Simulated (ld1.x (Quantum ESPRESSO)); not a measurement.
# A TM potential for Te, from input to tests

Do these settings give a usable potential? It is generated, then checked for transferability, scattering, ghosts and hardness.

The numbers are computed with ld1.x (Quantum ESPRESSO) 7.5 (PBEsol, scalar-relativistic, spin-unpolarised reference atom).

## Step 1: The design

The settings as typed:

```json
{
 "element": "tellurium (Te, Z = 52)",
 "type": "norm-conserving Troullier–Martins (Kleinman–Bylander form)",
 "frozen core": "[Kr]",
 "valence charge": "16",
 "reference configuration": "4d10 5s2 5p3.5 (charge +0.5)",
 "partial waves": "5s (bound): rc 1.60 bohr; 5p (bound): rc 2.20 bohr; 4d (bound): rc 1.25 bohr",
 "local potential": "the d channel",
 "core correction": "Bessel-smoothed model core, default radius (core density twice the valence density)"
}
```

An earlier all-electron run gives the scale for the radii.

All-electron outer shells of the reference configuration (PBEsol, scalar-relativistic, ld1.x):

| shell | level (eV) | outermost node (bohr) | outermost maximum (bohr) |
| --- | --- | --- | --- |
| 4s | -168.49 | 0.38 | 0.70 |
| 4p | -118.58 | 0.38 | 0.74 |
| 4d | -45.92 | 0.36 | 0.81 |
| 5s | -19.19 | 0.91 | 1.77 |
| 5p | -9.71 | 1.00 | 2.14 |

## Step 2: Generation

Input file Te.in:

```
 &input
   title='Te', zed=52., rel=1, dft='PBESOL', iswitch=3,
   config='[Kr] 4d10 5s2 5p3.5',
   nld=3, rlderiv=2.40, eminld=-5.0, emaxld=5.0, deld=0.02
 /
 &inputp
   pseudotype=2, tm=.true., lloc=2,
   nlcc=.true., new_core_ps=.true.,
   file_pseudopw='Te.UPF', file_wfcaegen='ae.wfc', file_wfcncgen='nc.wfc', file_beta='beta', file_chi='chi'
 /
3
5S  1  0   2.00   0.00  1.60  1.60  0.0
5P  2  1   3.50   0.00  2.20  2.20  0.0
4D  3  2  10.00   0.00  1.25  1.25  0.0
 &test
   configts(1)='4d10 5s2 5p3.5'
 /
```

Launch:

```sh
$ ld1.x < Te.in > Te.out
```

What the program wrote to Te.out (without the banner and most projector matrices):

```text
     Program LD1 v.7.5
     --------------------------- All-electron run ----------------------------

     Te
     scalar relativistic calculation

     atomic number is 52.00
     dft =PBESOL   lsd =0 sic =0 latt =0  beta=0.20 tr2=1.0E-14
     Exchange-correlation= PBESOL
                           (   1   4  10   8   0   0   0)
     mesh =1245 r(mesh) =  99.36066 a.u. xmin = -7.00 dx = 0.01250
     1 Ry =  13.60569312 eV, c = 137.03599908

     n l     nl                  e(Ry)          e(Ha)          e(eV)
     1 0     1S 1( 2.00)     -2323.8552     -1161.9276    -31617.6614
     2 0     2S 1( 2.00)      -356.6536      -178.3268     -4852.5199
     2 1     2P 1( 6.00)      -320.2475      -160.1237     -4357.1891
     3 0     3S 1( 2.00)       -71.2135       -35.6068      -968.9095
     3 1     3P 1( 6.00)       -59.3813       -29.6907      -807.9238
     4 0     4S 1( 2.00)       -12.3841        -6.1920      -168.4942
     4 1     4P 1( 6.00)        -8.7154        -4.3577      -118.5795
     3 2     3D 1(10.00)       -41.4796       -20.7398      -564.3588
     4 2     4D 1(10.00)        -3.3753        -1.6877       -45.9239
     5 0     5S 1( 2.00)        -1.4105        -0.7053       -19.1914
     5 1     5P 1( 3.50)        -0.7138        -0.3569        -9.7122

     final scf error:  1.1E-15 reached in  26 iterations

     Etot =  -13582.886740 Ry,   -6791.443370 Ha, -184804.588705 eV

     Ekin =   14230.734542 Ry,    7115.367271 Ha,  193619.007095 eV
     Encl =  -32848.055743 Ry,  -16424.027871 Ha, -446920.566125 eV
     Eh   =    5379.374337 Ry,    2689.687168 Ha,   73190.116420 eV
     Exc  =    -344.939876 Ry,    -172.469938 Ha,   -4693.146095 eV

     normalization and overlap integrals

     s(1S/1S) =  1.000000  <r> =   0.0278  <r2> =    0.0010  r(max) =   0.0178
     s(2S/2S) =  1.000000  <r> =   0.1199  <r2> =    0.0169  r(max) =   0.1014
     s(2P/2P) =  1.000000  <r> =   0.1048  <r2> =    0.0134  r(max) =   0.0810
     s(3S/3S) =  1.000000  <r> =   0.3223  <r2> =    0.1187  r(max) =   0.2934
     s(3P/3P) =  1.000000  <r> =   0.3204  <r2> =    0.1191  r(max) =   0.2861
     s(4S/4S) =  1.000000  <r> =   0.7647  <r2> =    0.6610  r(max) =   0.7038
     s(4P/4P) =  1.000000  <r> =   0.8212  <r2> =    0.7693  r(max) =   0.7399
     s(3D/3D) =  1.000000  <r> =   0.2969  <r2> =    0.1044  r(max) =   0.2372
     s(4D/4D) =  1.000000  <r> =   0.9719  <r2> =    1.1109  r(max) =   0.8076
     s(5S/5S) =  1.000000  <r> =   2.0569  <r2> =    4.7923  r(max) =   1.7749
     s(5P/5P) =  1.000000  <r> =   2.5605  <r2> =    7.5262  r(max) =   2.1410

     ------------------------ End of All-electron run ------------------------

     --------------------- Generating NC pseudopotential ---------------------

      Generating local pot.: lloc=2, matching radius rcloc =   1.2500

      Computing core charge for nlcc:

       r > 0.58 : true rho core
      Core charge pseudized with two Bessel functions
      Integrated core pseudo-charge :  15.68

      Wfc   5S  rcut= 1.606  Using Troullier-Martins method

      Wfc   5P  rcut= 2.223  Using Troullier-Martins method

     ------------------- End of pseudopotential generation -------------------

     [... the all-electron block is printed once more ...]


     Computing logarithmic derivative in   2.41096
     Computing logarithmic derivative in   2.41096
     Computing the partial wave expansion
     R is outside the sphere for l=    0 j= 0.00
     R is outside the sphere for l=    1 j= 0.00
       no projector for channel:   2

     ---------------------- Testing the pseudopotential ----------------------

     Te
     scalar relativistic calculation

     atomic number is 52.00   valence charge is 16.00
     dft =PBESOL   lsd =0 sic =0 latt =0  beta=0.20 tr2=1.0E-14
     mesh =1245 r(mesh) =  99.36066 xmin = -7.00 dx = 0.01250

     n l     nl             e AE (Ry)        e PS (Ry)    De AE-PS (Ry)
     3 2     4D   1(10.00)       -3.37534       -3.37537        0.00003
     1 0     5S   1( 2.00)       -1.41054       -1.41055        0.00000
     2 1     5P   1( 3.50)       -0.71383       -0.71383        0.00000

     eps = 1.9E-16  iter = 14

     Etot =  -13582.886740 Ry,   -6791.443370 Ha, -184804.588705 eV
     Etotps =  -235.384431 Ry,    -117.692215 Ha,   -3202.568328 eV

     Ekin =     128.656977 Ry,      64.328488 Ha,    1750.467344 eV
     Encl =    -451.965783 Ry,    -225.982892 Ha,   -6149.307748 eV
     Ehrt =     155.168791 Ry,      77.584396 Ha,    2111.178958 eV
     Ecxc =     -72.255124 Ry,     -36.127562 Ha,    -983.081047 eV
     (Ecc =     -44.647579 Ry,     -22.323790 Ha,    -607.461260 eV)
     Epseu=       5.010709 Ry,       2.505354 Ha,      68.174165 eV

     ---------------------- End of pseudopotential test ----------------------
```

Wall time 1.6 s (1 thread of Neoverse-V1, shared host). This counts the later configuration tests of the new file too.

All-electron and pseudo partial waves u(r) = r·R(r), from the program's wave files:

```csv
r (bohr),5p AE,5p PS
0.110,-0.0402,0.0027
0.220,0.2060,0.0108
0.330,0.0889,0.0244
0.440,-0.1404,0.0440
0.550,-0.2914,0.0697
0.660,-0.3239,0.1021
0.770,-0.2633,0.1414
0.880,-0.1481,0.1880
0.990,-0.0102,0.2414
1.100,0.1296,0.3009
1.210,0.2591,0.3647
1.320,0.3724,0.4304
1.430,0.4671,0.4947
1.540,0.5433,0.5541
1.650,0.6023,0.6053
1.760,0.6456,0.6459
1.870,0.6752,0.6751
1.980,0.6930,0.6930
2.090,0.7008,0.7008
2.200,0.7002,0.7002
2.310,0.6928,0.6928
2.420,0.6798,0.6798
2.530,0.6625,0.6625
2.640,0.6418,0.6418
2.750,0.6185,0.6185
2.860,0.5934,0.5934
```

## Step 3: Configuration tests

Input file Te.test.in:

```
 &input
   title='Te', zed=52., rel=1, dft='PBESOL', iswitch=2,
   config='[Kr] 4d10 5s2 5p3.5'
 /
 &test
   file_pseudo='Te.UPF', nconf=8,
   configts(1)='4d10 5s2 5p3.5',
   configts(2)='4d10 5s2 5p4',
   configts(3)='4d10 5s2 5p3',
   configts(4)='4d10 5s2 5p2',
   configts(5)='4d10 5s0 5p6',
   configts(6)='4d9 5s2 5p5',
   configts(7)='4d10 5s1 5p5',
   configts(8)='4d10 5s1 5p4'
 /
```

Launch:

```sh
$ ld1.x < Te.test.in > Te.test.out
```

Te.test.out, the pseudopotential blocks:

```text
     ---------------------- Testing the pseudopotential ----------------------

     Te
     scalar relativistic calculation

     atomic number is 52.00   valence charge is 16.00
     dft =PBESOL   lsd =0 sic =0 latt =0  beta=0.20 tr2=1.0E-14
     mesh =1245 r(mesh) =  99.36066 xmin = -7.00 dx = 0.01250

     n l     nl             e AE (Ry)        e PS (Ry)    De AE-PS (Ry)
     3 2     4D   1(10.00)       -3.37534       -3.37537        0.00003
     1 0     5S   1( 2.00)       -1.41054       -1.41055        0.00000
     2 1     5P   1( 3.50)       -0.71383       -0.71383        0.00000

     eps = 2.7E-15  iter = 14

     Etot =  -13582.886740 Ry,   -6791.443370 Ha, -184804.588705 eV
     Etotps =  -235.384431 Ry,    -117.692215 Ha,   -3202.568333 eV

     Ekin =     128.656975 Ry,      64.328488 Ha,    1750.467324 eV
     Encl =    -451.965782 Ry,    -225.982891 Ha,   -6149.307733 eV
     Ehrt =     155.168791 Ry,      77.584396 Ha,    2111.178957 eV
     Ecxc =     -72.255124 Ry,     -36.127562 Ha,    -983.081046 eV
     (Ecc =     -44.647579 Ry,     -22.323790 Ha,    -607.461260 eV)
     Epseu=       5.010709 Ry,       2.505354 Ha,      68.174165 eV

     ---------------------- End of pseudopotential test ----------------------

     ---------------------- Testing the pseudopotential ----------------------

     Te
     scalar relativistic calculation

     atomic number is 52.00   valence charge is 16.00
     dft =PBESOL   lsd =0 sic =0 latt =0  beta=0.20 tr2=1.0E-14
     mesh =1245 r(mesh) =  99.36066 xmin = -7.00 dx = 0.01250

     n l     nl             e AE (Ry)        e PS (Ry)    De AE-PS (Ry)
     3 2     4D   1(10.00)       -3.05666       -3.05847        0.00181
     1 0     5S   1( 2.00)       -1.11363       -1.11381        0.00018
     2 1     5P   1( 4.00)       -0.43862       -0.43868        0.00007

     eps = 2.1E-15  iter = 17

     Etot =  -13583.173909 Ry,   -6791.586954 Ha, -184808.495841 eV
     Etotps =  -235.671693 Ry,    -117.835846 Ha,   -3206.476732 eV
     dEtot_ae =      -0.287169 Ry
     dEtot_ps =      -0.287262 Ry,   Delta E=       0.000093 Ry

     Ekin =     128.770727 Ry,      64.385364 Ha,    1752.015001 eV
     Encl =    -457.024001 Ry,    -228.512000 Ha,   -6218.128307 eV
     Ehrt =     160.040987 Ry,      80.020493 Ha,    2177.468555 eV
     Ecxc =     -72.501660 Ry,     -36.250830 Ha,    -986.435343 eV
     (Ecc =     -44.647579 Ry,     -22.323790 Ha,    -607.461260 eV)
     Epseu=       5.042254 Ry,       2.521127 Ha,      68.603362 eV

     ---------------------- End of pseudopotential test ----------------------

     ---------------------- Testing the pseudopotential ----------------------

     Te
     scalar relativistic calculation

     atomic number is 52.00   valence charge is 16.00
     dft =PBESOL   lsd =0 sic =0 latt =0  beta=0.20 tr2=1.0E-14
     mesh =1245 r(mesh) =  99.36066 xmin = -7.00 dx = 0.01250

     n l     nl             e AE (Ry)        e PS (Ry)    De AE-PS (Ry)
     3 2     4D   1(10.00)       -3.72087       -3.71840       -0.00247
     1 0     5S   1( 2.00)       -1.72772       -1.72748       -0.00025
     2 1     5P   1( 3.00)       -1.00816       -1.00805       -0.00012

     eps = 2.8E-15  iter = 16

     Etot =  -13582.457072 Ry,   -6791.228536 Ha, -184798.742778 eV
     Etotps =  -234.954685 Ry,    -117.477342 Ha,   -3196.721336 eV
     dEtot_ae =       0.429668 Ry
     dEtot_ps =       0.429746 Ry,   Delta E=      -0.000079 Ry

     Ekin =     128.512444 Ry,      64.256222 Ha,    1748.500880 eV
     Encl =    -446.492826 Ry,    -223.246413 Ha,   -6074.844377 eV
     Ehrt =     150.063189 Ry,      75.031594 Ha,    2041.713696 eV
     Ecxc =     -71.986880 Ry,     -35.993440 Ha,    -979.431401 eV
     (Ecc =     -44.647579 Ry,     -22.323790 Ha,    -607.461260 eV)
     Epseu=       4.949389 Ry,       2.474694 Ha,      67.339866 eV

     ---------------------- End of pseudopotential test ----------------------

     ---------------------- Testing the pseudopotential ----------------------

     Te
     scalar relativistic calculation

     atomic number is 52.00   valence charge is 16.00
     dft =PBESOL   lsd =0 sic =0 latt =0  beta=0.20 tr2=1.0E-14
     mesh =1245 r(mesh) =  99.36066 xmin = -7.00 dx = 0.01250

     n l     nl             e AE (Ry)        e PS (Ry)    De AE-PS (Ry)
     3 2     4D   1(10.00)       -4.47959       -4.46984       -0.00975  !
     1 0     5S   1( 2.00)       -2.41080       -2.40988       -0.00092
     2 1     5P   1( 2.00)       -1.64323       -1.64274       -0.00049

     eps = 8.4E-15  iter = 16

     Etot =  -13581.136391 Ry,   -6790.568195 Ha, -184780.773992 eV
     Etotps =  -233.633942 Ry,    -116.816971 Ha,   -3178.751712 eV
     dEtot_ae =       1.750349 Ry
     dEtot_ps =       1.750489 Ry,   Delta E=      -0.000140 Ry

     Ekin =     128.142523 Ry,      64.071261 Ha,    1743.467844 eV
     Encl =    -434.509542 Ry,    -217.254771 Ha,   -5911.803487 eV
     Ehrt =     139.413508 Ry,      69.706754 Ha,    1896.817413 eV
     Ecxc =     -71.404066 Ry,     -35.702033 Ha,    -971.501811 eV
     (Ecc =     -44.647579 Ry,     -22.323790 Ha,    -607.461260 eV)
     Epseu=       4.723635 Ry,       2.361818 Ha,      64.268329 eV

     ---------------------- End of pseudopotential test ----------------------

     ---------------------- Testing the pseudopotential ----------------------

     Te
     scalar relativistic calculation

     atomic number is 52.00   valence charge is 16.00
     dft =PBESOL   lsd =0 sic =0 latt =0  beta=0.20 tr2=1.0E-14
     mesh =1245 r(mesh) =  99.36066 xmin = -7.00 dx = 0.01250

     n l     nl             e AE (Ry)        e PS (Ry)    De AE-PS (Ry)
     3 2     4D   1(10.00)       -3.25005       -3.26021        0.01016  !
     1 0     5S   1( 0.00)       -1.22087       -1.22188        0.00102
     2 1     5P   1( 6.00)       -0.51712       -0.51692       -0.00020

     eps = 2.7E-15  iter = 31

     Etot =  -13581.794612 Ry,   -6790.897306 Ha, -184789.729551 eV
     Etotps =  -234.291097 Ry,    -117.145548 Ha,   -3187.692763 eV
     dEtot_ae =       1.092128 Ry
     dEtot_ps =       1.093334 Ry,   Delta E=      -0.001207 Ry

     Ekin =     130.248213 Ry,      65.124106 Ha,    1772.117215 eV
     Encl =    -453.576135 Ry,    -226.788068 Ha,   -6171.217701 eV
     Ehrt =     157.461519 Ry,      78.730759 Ha,    2142.373101 eV
     Ecxc =     -72.263620 Ry,     -36.131810 Ha,    -983.196644 eV
     (Ecc =     -44.647579 Ry,     -22.323790 Ha,    -607.461260 eV)
     Epseu=       3.838927 Ry,       1.919464 Ha,      52.231266 eV

     ---------------------- End of pseudopotential test ----------------------

     ---------------------- Testing the pseudopotential ----------------------

     Te
     scalar relativistic calculation

     atomic number is 52.00   valence charge is 16.00
     dft =PBESOL   lsd =0 sic =0 latt =0  beta=0.20 tr2=1.0E-14
     mesh =1245 r(mesh) =  99.36066 xmin = -7.00 dx = 0.01250

     n l     nl             e AE (Ry)        e PS (Ry)    De AE-PS (Ry)
     3 2     4D   1( 9.00)       -3.51262       -3.56627        0.05365  !
     1 0     5S   1( 2.00)       -1.24857       -1.25084        0.00227
     2 1     5P   1( 5.00)       -0.51626       -0.51297       -0.00330

     eps = 2.2E-15  iter = 16

     Etot =  -13580.367736 Ry,   -6790.183868 Ha, -184770.315908 eV
     Etotps =  -232.836418 Ry,    -116.418209 Ha,   -3167.900846 eV
     dEtot_ae =       2.519004 Ry
     dEtot_ps =       2.548013 Ry,   Delta E=      -0.029009 Ry

     Ekin =     122.129147 Ry,      61.064573 Ha,    1661.651695 eV
     Encl =    -444.621925 Ry,    -222.310963 Ha,   -6049.389473 eV
     Ehrt =     154.532832 Ry,      77.266416 Ha,    2102.526283 eV
     Ecxc =     -71.503093 Ry,     -35.751546 Ha,    -972.849137 eV
     (Ecc =     -44.647579 Ry,     -22.323790 Ha,    -607.461260 eV)
     Epseu=       6.626622 Ry,       3.313311 Ha,      90.159785 eV

     ---------------------- End of pseudopotential test ----------------------

     ---------------------- Testing the pseudopotential ----------------------

     Te
     scalar relativistic calculation

     atomic number is 52.00   valence charge is 16.00
     dft =PBESOL   lsd =0 sic =0 latt =0  beta=0.20 tr2=1.0E-14
     mesh =1245 r(mesh) =  99.36066 xmin = -7.00 dx = 0.01250

     n l     nl             e AE (Ry)        e PS (Ry)    De AE-PS (Ry)
     3 2     4D   1(10.00)       -3.15546       -3.16092        0.00545  !
     1 0     5S   1( 1.00)       -1.16895       -1.16943        0.00048
     2 1     5P   1( 5.00)       -0.47910       -0.47900       -0.00010

     eps = 5.6E-15  iter = 16

     Etot =  -13582.491441 Ry,   -6791.245721 Ha, -184799.210392 eV
     Etotps =  -234.988847 Ry,    -117.494424 Ha,   -3197.186141 eV
     dEtot_ae =       0.395299 Ry
     dEtot_ps =       0.395584 Ry,   Delta E=      -0.000285 Ry

     Ekin =     129.491117 Ry,      64.745559 Ha,    1761.816400 eV
     Encl =    -455.281852 Ry,    -227.640926 Ha,   -6194.425164 eV
     Ehrt =     158.719171 Ry,      79.359585 Ha,    2159.484329 eV
     Ecxc =     -72.379359 Ry,     -36.189679 Ha,    -984.771344 eV
     (Ecc =     -44.647579 Ry,     -22.323790 Ha,    -607.461260 eV)
     Epseu=       4.462076 Ry,       2.231038 Ha,      60.709638 eV

     ---------------------- End of pseudopotential test ----------------------

     ---------------------- Testing the pseudopotential ----------------------

     Te
     scalar relativistic calculation

     atomic number is 52.00   valence charge is 16.00
     dft =PBESOL   lsd =0 sic =0 latt =0  beta=0.20 tr2=1.0E-14
     mesh =1245 r(mesh) =  99.36066 xmin = -7.00 dx = 0.01250

     n l     nl             e AE (Ry)        e PS (Ry)    De AE-PS (Ry)
     3 2     4D   1(10.00)       -3.82104       -3.82261        0.00157
     1 0     5S   1( 1.00)       -1.78516       -1.78524        0.00009
     2 1     5P   1( 4.00)       -1.05345       -1.05311       -0.00034

     eps = 7.4E-15  iter = 13

     Etot =  -13581.731441 Ry,   -6790.865720 Ha, -184788.870063 eV
     Etotps =  -234.228876 Ry,    -117.114438 Ha,   -3186.846211 eV
     dEtot_ae =       1.155299 Ry
     dEtot_ps =       1.155555 Ry,   Delta E=      -0.000256 Ry

     Ekin =     129.265734 Ry,      64.632867 Ha,    1758.749902 eV
     Encl =    -444.711535 Ry,    -222.355767 Ha,   -6050.608669 eV
     Ehrt =     148.742366 Ry,      74.371183 Ha,    2023.742992 eV
     Ecxc =     -71.855115 Ry,     -35.927557 Ha,    -977.638642 eV
     (Ecc =     -44.647579 Ry,     -22.323790 Ha,    -607.461260 eV)
     Epseu=       4.329673 Ry,       2.164837 Ha,      58.908205 eV

     ---------------------- End of pseudopotential test ----------------------
```

The tests as a table, with energies relative to 4d10 5s2 5p3.5.

```csv
valence configuration,charge,ΔE all-electron (eV),error AE − PS (meV)
4d10 5s2 5p4,0,-3.907,+1.3
4d10 5s2 5p3,+1,5.846,-1.1
4d10 5s2 5p2,+2,23.815,-1.9
4d10 5s0 5p6,0,14.859,-16
4d9 5s2 5p5,0,34.273,-395
4d10 5s1 5p5,0,5.378,-3.9
4d10 5s1 5p4,+1,15.719,-3.5
```

## Step 4: Does it scatter like the atom?

Taken from the files of the generation run. The phase is arctan(r·u′/u) with u = r·R, unwrapped, with energies in Ry. A pole is an energy at which the radial function vanishes at the test radius. The pseudo phase is shifted by a multiple of π to meet the all-electron one at the reference energy. Levels narrower than the energy grid can be missing from the poles. The last column is the largest difference on the grid between −1 and +1 Ry.

| channel | radius (bohr) | reference (Ry) | poles AE | poles PS | window around the reference with phases within 0.05 rad (Ry) | largest difference near zero (rad) |
| --- | --- | --- | --- | --- | --- | --- |
| s | 2.41 | -1.41 | 0.07 | 0.02 | below 1.8 | 0.017 |
| p | 2.41 | -0.71 | 1.53 | 1.47 | below 3.8 | 0.004 |
| d | 2.41 | -3.38 | -3.32, 4.09 | -3.32, 4.10 | the whole range | 0.003 |

Phases (rad) along the scan:

```csv
E (Ry),s AE,s PS,d AE,d PS
-5.00,1.331,1.330,1.368,1.368
-4.48,1.306,1.304,1.349,1.349
-3.96,1.269,1.268,1.313,1.313
-3.44,1.213,1.212,0.277,0.275
-2.92,1.114,1.111,-1.766,-1.766
-2.40,0.885,0.881,-1.816,-1.816
-1.88,0.113,0.108,-1.857,-1.857
-1.36,-1.013,-1.013,-1.907,-1.907
-0.84,-1.371,-1.373,-1.981,-1.981
-0.32,-1.510,-1.514,-2.106,-2.105
0.20,-1.588,-1.595,-2.359,-2.358
0.72,-1.643,-1.656,-2.974,-2.971
1.24,-1.691,-1.714,-3.849,-3.847
1.76,-1.740,-1.784,-4.288,-4.287
2.28,-1.797,-1.895,-4.478,-4.477
2.80,-1.875,-2.157,-4.580,-4.579
3.32,-2.000,-3.221,-4.645,-4.645
3.84,-2.248,-4.276,-4.693,-4.692
4.36,-2.850,-4.536,-4.731,-4.731
4.88,-3.747,-4.647,-4.766,-4.766
```

## Step 5: Cutoff and ghost test in a Bessel basis

A separate test, outside the generator: the pseudo-atom's Hamiltonian at the reference potential is diagonalised in spherical Bessel functions j_l(qr) that vanish at 20 bohr, with q² up to the cutoff.

All-electron valence levels (Ry): 5s -1.4105, 5p -0.7138, 4d -3.3753. The lowest levels of each channel (Ry) by cutoff; the last column sums, over occupied levels, occupation times the distance from the level at 400 Ry. A positive value at high cutoff is not a bound level.

```csv
cutoff (Ry),s #1,s #2,p #1,p #2,d #1,f #1,Σ f·Δε (mRy)
8,-1.3790,-1.0910,-0.7056,-0.0845,-0.3958,0.0345,29887.9
15,-6.5388,-1.3798,-0.7125,-0.0846,-0.9322,0.0345,24497.4
30,-14.0051,-1.4067,-3.2141,-0.7136,-2.1811,0.0345,11951.2
45,-15.6961,-1.4090,-5.4675,-0.7138,-2.9382,0.0345,4375.0
70,-16.0075,-1.4103,-6.2328,-0.7138,-3.3268,0.0345,485.8
100,-16.0217,-1.4105,-6.3230,-0.7138,-3.3735,0.0345,18.4
110,-16.0218,-1.4105,-6.3238,-0.7138,-3.3748,0.0345,5.5
160,-16.0250,-1.4105,-6.3246,-0.7138,-3.3752,0.0345,1.4
180,-16.0252,-1.4105,-6.3249,-0.7138,-3.3753,0.0345,0.6
230,-16.0252,-1.4105,-6.3251,-0.7138,-3.3754,0.0345,0.0
400,-16.0252,-1.4105,-6.3251,-0.7138,-3.3754,0.0345,0.0
```

The sum stays within 10 mRy from 110 Ry and within 1 mRy from 180 Ry. The sum leaves out empty levels, which can need more. Ghost test: ghost states, bound below the all-electron valence or empty levels of the same l: s at -218.0 eV, p at -86.1 eV.

## Step 6: Summary of results

| quantity | value |
| --- | --- |
| cutoffs for 10 and 1 mRy, occupied levels | 110 Ry and 180 Ry |
| bound ghosts | s at -218.03 eV, p at -86.06 eV |
| largest test error (AE − PS) | -395 meV, for 4d9 5s2 5p5 |
| largest phase difference near zero energy, channels read | 0.017 rad |

In words: It has a bound ghost (s, p), a state that the atom doesn't have, and that rules the file out. The worst unpolarised test, 4d9 5s2 5p5, is off by 395 meV on 34.3 eV; by total energies transferability rates as poor. By its cutoff, 110 Ry for the looser tolerance, it is hard. The slowest occupied level is 4d: taken alone it needs 110 Ry to come within 1 mRy, against 55 Ry for 5s. Near zero energy the phases of the channels with partial waves agree within 0.017 rad. All of this concerns the isolated atom, not yet a solid.
